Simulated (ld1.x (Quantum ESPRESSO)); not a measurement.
# Rh: generating and testing an RRKJ potential

Task: generate the file, and judge it by its errors in other configurations, its logarithmic derivatives, its ghosts and its cutoff.

Method: ld1.x (Quantum ESPRESSO) 7.5, LDA (PW92), scalar-relativistic.

15 further runs of the same task are left out: 8 that didn't finish, 7 set aside as unsound or not needed.

## (1) Settings

Typed settings, in words:

```
element                 : rhodium (Rh, Z = 45)
type                    : norm-conserving RRKJ (Kleinman–Bylander form)
frozen core             : [Kr]
valence charge          : 9
reference configuration : 4d8 5s0.5 5p0.5
partial waves           : 5s (bound): rc 2.80 bohr; 5p (bound): rc 3.35 bohr; 4d (bound): rc 2.05 bohr
local potential         : all-electron potential smoothed inside 1.60 bohr (lloc = -2)
core correction         : Bessel-smoothed model core inside 1.70 bohr
```

An earlier all-electron run gives the scale for the radii.

All-electron outer shells of the reference configuration (LDA (PW92), scalar-relativistic, ld1.x):

```tsv
shell	level (eV)	outermost node (bohr)	outermost maximum (bohr)
4s	-83.46	0.47	0.88
4p	-51.44	0.47	0.94
4d	-7.03	0.46	1.15
5s	-5.22	1.19	2.60
5p	-1.48	1.35	3.69
```

## (2) Generation

Rh.in reads:

```
 &input
   title='Rh', zed=45., rel=1, dft='PW', iswitch=3,
   config='[Kr] 4d8 5s0.5 5p0.5',
   nld=3, rlderiv=3.65, eminld=-3.0, emaxld=5.0, deld=0.02
 /
 &inputp
   pseudotype=2, tm=.false., rho0=0.02, lloc=-2, rcloc=1.60,
   nlcc=.true., new_core_ps=.true., rcore=1.70,
   file_pseudopw='Rh.UPF', file_wfcaegen='ae.wfc', file_wfcncgen='nc.wfc', file_beta='beta', file_chi='chi'
 /
3
5S  1  0   0.50   0.00  2.80  2.80  0.0
5P  2  1   0.50   0.00  3.35  3.35  0.0
4D  3  2   8.00   0.00  2.05  2.05  0.0
 &test
   configts(1)='4d8 5s0.5 5p0.5'
 /
```

On the command line:

```sh
$ ld1.x < Rh.in > Rh.out
```

The output, Rh.out (without the banner and most projector matrices):

```text
     Program LD1 v.7.5
     --------------------------- All-electron run ----------------------------

     Rh
     scalar relativistic calculation

     atomic number is 45.00
     dft =PW   lsd =0 sic =0 latt =0  beta=0.20 tr2=1.0E-14
     Exchange-correlation= PW
                           (   1   4   0   0   0   0   0)
     mesh =1233 r(mesh) =  98.82371 a.u. xmin = -7.00 dx = 0.01250
     1 Ry =  13.60569312 eV, c = 137.03599908

     n l     nl                  e(Ry)          e(Ha)          e(eV)
     1 0     1S 1( 2.00)     -1691.2000      -845.6000    -23009.9477
     2 0     2S 1( 2.00)      -245.2988      -122.6494     -3337.4602
     2 1     2P 1( 6.00)      -219.9966      -109.9983     -2993.2063
     3 0     3S 1( 2.00)       -43.8487       -21.9243      -596.5915
     3 1     3P 1( 6.00)       -35.5306       -17.7653      -483.4184
     4 0     4S 1( 2.00)        -6.1339        -3.0669       -83.4558
     4 1     4P 1( 6.00)        -3.7809        -1.8904       -51.4415
     3 2     3D 1(10.00)       -22.1865       -11.0932      -301.8626
     4 2     4D 1( 8.00)        -0.5164        -0.2582        -7.0261
     5 0     5S 1( 0.50)        -0.3834        -0.1917        -5.2158
     5 1     5P 1( 0.50)        -0.1091        -0.0546        -1.4846

     final scf error:  4.1E-15 reached in  31 iterations

     Etot =   -9558.868040 Ry,   -4779.434020 Ha, -130055.025151 eV

     Ekin =    9896.987858 Ry,    4948.493929 Ha,  134655.379633 eV
     Encl =  -23079.257315 Ry,  -11539.628657 Ha, -314009.292533 eV
     Eh   =    3890.992639 Ry,    1945.496319 Ha,   52939.651788 eV
     Exc  =    -267.591221 Ry,    -133.795611 Ha,   -3640.764040 eV

     normalization and overlap integrals

     s(1S/1S) =  1.000000  <r> =   0.0327  <r2> =    0.0014  r(max) =   0.0211
     s(2S/2S) =  1.000000  <r> =   0.1421  <r2> =    0.0238  r(max) =   0.1201
     s(2P/2P) =  1.000000  <r> =   0.1238  <r2> =    0.0187  r(max) =   0.0959
     s(3S/3S) =  1.000000  <r> =   0.3914  <r2> =    0.1753  r(max) =   0.3520
     s(3P/3P) =  1.000000  <r> =   0.3910  <r2> =    0.1777  r(max) =   0.3433
     s(4S/4S) =  1.000000  <r> =   0.9793  <r2> =    1.0883  r(max) =   0.8766
     s(4P/4P) =  1.000000  <r> =   1.0812  <r2> =    1.3429  r(max) =   0.9449
     s(3D/3D) =  1.000000  <r> =   0.3707  <r2> =    0.1643  r(max) =   0.2918
     s(4D/4D) =  1.000000  <r> =   1.5837  <r2> =    3.1275  r(max) =   1.1541
     s(5S/5S) =  1.000000  <r> =   3.2091  <r2> =   11.9221  r(max) =   2.6008
     s(5P/5P) =  1.000000  <r> =   4.9064  <r2> =   28.7816  r(max) =   3.6908

     ------------------------ End of All-electron run ------------------------

     --------------------- Generating NC pseudopotential ---------------------

      Generating local potential from pseudized AE potential:
      Matching radius rcloc =   1.6000
      Enforcing V''(0)=0 (lloc=-2)

      Local pseudo, rcloc= 1.597 Estimated cut-off energy=    12.67 Ry

      Computing core charge for nlcc:

       r > 1.70 : true rho core
      Core charge pseudized with two Bessel functions
      Integrated core pseudo-charge :   8.61

      Wfc   5S  rcut= 2.769  Estimated cut-off energy=        5.91 Ry
      Using 4 Bessel functions for this wfc, rho(0) = 0.020
      This function has    0 nodes for 0 < r <    2.769

      Wfc   5P  rcut= 3.382  Estimated cut-off energy=       15.10 Ry
      This function has    0 nodes for 0 < r <    3.382

      Wfc   4D  rcut= 2.051  Estimated cut-off energy=       55.91 Ry
      This function has    0 nodes for 0 < r <    2.051

     ------------------- End of pseudopotential generation -------------------

     [... the all-electron block is printed once more ...]


     Computing logarithmic derivative in   3.66786
     Computing logarithmic derivative in   3.66786
     Computing the partial wave expansion
     R is outside the sphere for l=    0 j= 0.00
     R is outside the sphere for l=    1 j= 0.00
     R is outside the sphere for l=    2 j= 0.00

     ---------------------- Testing the pseudopotential ----------------------

     Rh
     scalar relativistic calculation

     atomic number is 45.00   valence charge is  9.00
     dft =PW   lsd =0 sic =0 latt =0  beta=0.20 tr2=1.0E-14
     mesh =1233 r(mesh) =  98.82371 xmin = -7.00 dx = 0.01250

     n l     nl             e AE (Ry)        e PS (Ry)    De AE-PS (Ry)
     3 2     4D   1( 8.00)       -0.51641       -0.51641        0.00000
     1 0     5S   1( 0.50)       -0.38336       -0.38336        0.00000
     2 1     5P   1( 0.50)       -0.10912       -0.10912        0.00000

     eps = 1.3E-16  iter =  4

     Etot =   -9558.868040 Ry,   -4779.434020 Ha, -130055.025151 eV
     Etotps =   -56.499942 Ry,     -28.249971 Ha,    -768.720876 eV

     Ekin =      40.639408 Ry,      20.319704 Ha,     552.927310 eV
     Encl =    -104.281528 Ry,     -52.140764 Ha,   -1418.822469 eV
     Ehrt =      41.331617 Ry,      20.665809 Ha,     562.345300 eV
     Ecxc =     -23.168117 Ry,     -11.584059 Ha,    -315.218293 eV
     (Ecc =     -12.038296 Ry,      -6.019148 Ha,    -163.789357 eV)
     Epseu=     -11.021322 Ry,      -5.510661 Ha,    -149.952724 eV

     ---------------------- End of pseudopotential test ----------------------
```

Wall time 2.1 s (1 thread of Neoverse-V1, shared host). (Generation and the later configuration tests together.)

All-electron and pseudo partial waves u(r) = r·R(r), from the program's wave files:

| r (bohr) | 5p AE | 5p PS |
| --- | --- | --- |
| 0.168 | 0.0289 | 0.0006 |
| 0.335 | 0.0933 | 0.0025 |
| 0.503 | -0.0354 | 0.0070 |
| 0.670 | -0.1436 | 0.0152 |
| 0.838 | -0.1748 | 0.0288 |
| 1.005 | -0.1448 | 0.0487 |
| 1.172 | -0.0814 | 0.0756 |
| 1.340 | -0.0046 | 0.1095 |
| 1.508 | 0.0732 | 0.1491 |
| 1.675 | 0.1454 | 0.1924 |
| 1.842 | 0.2098 | 0.2373 |
| 2.010 | 0.2660 | 0.2816 |
| 2.178 | 0.3136 | 0.3228 |
| 2.345 | 0.3531 | 0.3591 |
| 2.512 | 0.3854 | 0.3896 |
| 2.680 | 0.4115 | 0.4144 |
| 2.848 | 0.4318 | 0.4336 |
| 3.015 | 0.4472 | 0.4480 |
| 3.182 | 0.4583 | 0.4584 |
| 3.350 | 0.4656 | 0.4656 |
| 3.518 | 0.4698 | 0.4698 |
| 3.685 | 0.4711 | 0.4711 |
| 3.852 | 0.4700 | 0.4700 |
| 4.020 | 0.4670 | 0.4670 |
| 4.188 | 0.4621 | 0.4621 |
| 4.355 | 0.4559 | 0.4559 |

(Continued in part 2 of 2.)
